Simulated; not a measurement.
Consider vertical energies of changing the electron count of C3H5BS, SMILES C#CBSC (the Python package of the program (0.2.0)).

The script, `ip_c3h5bs.py`:
```python
"""Vertical ionisation energy and electron affinity of C3H5BS."""

import dft as az


def energy_of(molecule, charge=0, unpaired=0):
    calc = (
        molecule.calculation()
        .basis(gaussian="def2-SVPD")
        .functional("cam_b3lyp")
    )
    if charge:
        calc = calc.charge(charge)
    if unpaired:
        calc = calc.spin("collinear", total=unpaired)
    report = calc.run(threads=1).report
    if report["published_state_doubts"]:
        print("  doubts:", report["published_state_doubts"])
    return report["free_energy_ev"]


def main() -> None:
    c3h5bs = (
        az.Crystal.molecule()
        .atom("C", [-0.8371, -2.4147, 1.0909])
        .atom("C", [-0.0658, -1.5909, 0.6744])
        .atom("B", [0.9517, -0.5904, 0.1469])
        .atom("S", [0.8049, 0.2811, -1.5012])
        .atom("C", [-0.1551, 1.679, -0.7947])
        .atom("H", [-1.609, -3.0404, 1.4322])
        .atom("H", [1.9745, -0.3604, 0.8083])
        .atom("H", [-1.0464, 1.3595, -0.2796])
        .atom("H", [0.4963, 2.2354, -0.0082])
        .atom("H", [-0.4309, 2.3907, -1.5659])
    )

    # total-energy differences at one geometry
    parent = energy_of(c3h5bs, 0, 0)
    cation = energy_of(c3h5bs, 1, 1)
    print(f"E(N)   = {parent:.5f} eV")
    print(f"E(N-1) = {cation:.5f} eV  (1 unpaired)")
    print(f"vertical ionisation energy {cation - parent:.3f} eV")
    anion = energy_of(c3h5bs, -1, 1)
    print(f"E(N+1) = {anion:.5f} eV  (1 unpaired)")
    print(f"vertical electron affinity {parent - anion:.3f} eV" + ("" if anion < parent else " (unbound in this basis)"))
    print(f"fundamental gap IP - EA = {cation + anion - 2 * parent:.3f} eV")


if __name__ == "__main__":
    main()
```

What does it cost to change the electron count at this fixed geometry?

At this unrelaxed geometry removing an electron costs 8.73 eV and adding one releases 0.89 eV.

What the script printed:

```console
$ python ip_c3h5bs.py
E(N)   = -14693.90438 eV
E(N-1) = -14685.17915 eV  (1 unpaired)
vertical ionisation energy 8.725 eV
E(N+1) = -14694.79857 eV  (1 unpaired)
vertical electron affinity 0.894 eV
fundamental gap IP - EA = 7.831 eV
```

Total energies depend on the basis set; only differences at equal settings carry meaning. The geometry is a force-field or estimated start, not a minimum of this method, and the basis set is short of its limit. All parts are taken at fixed geometry, without zero-point energy. At an unrelaxed start these energies can be a whole eV from those at the minimum, and a small affinity can change sign. Wall time of the script: 36 s on 1 thread of Arm Neoverse V2, with other jobs on the host, peak memory 0.56 GiB.

(Lines on the test bed's own set-up are left out of the output.)
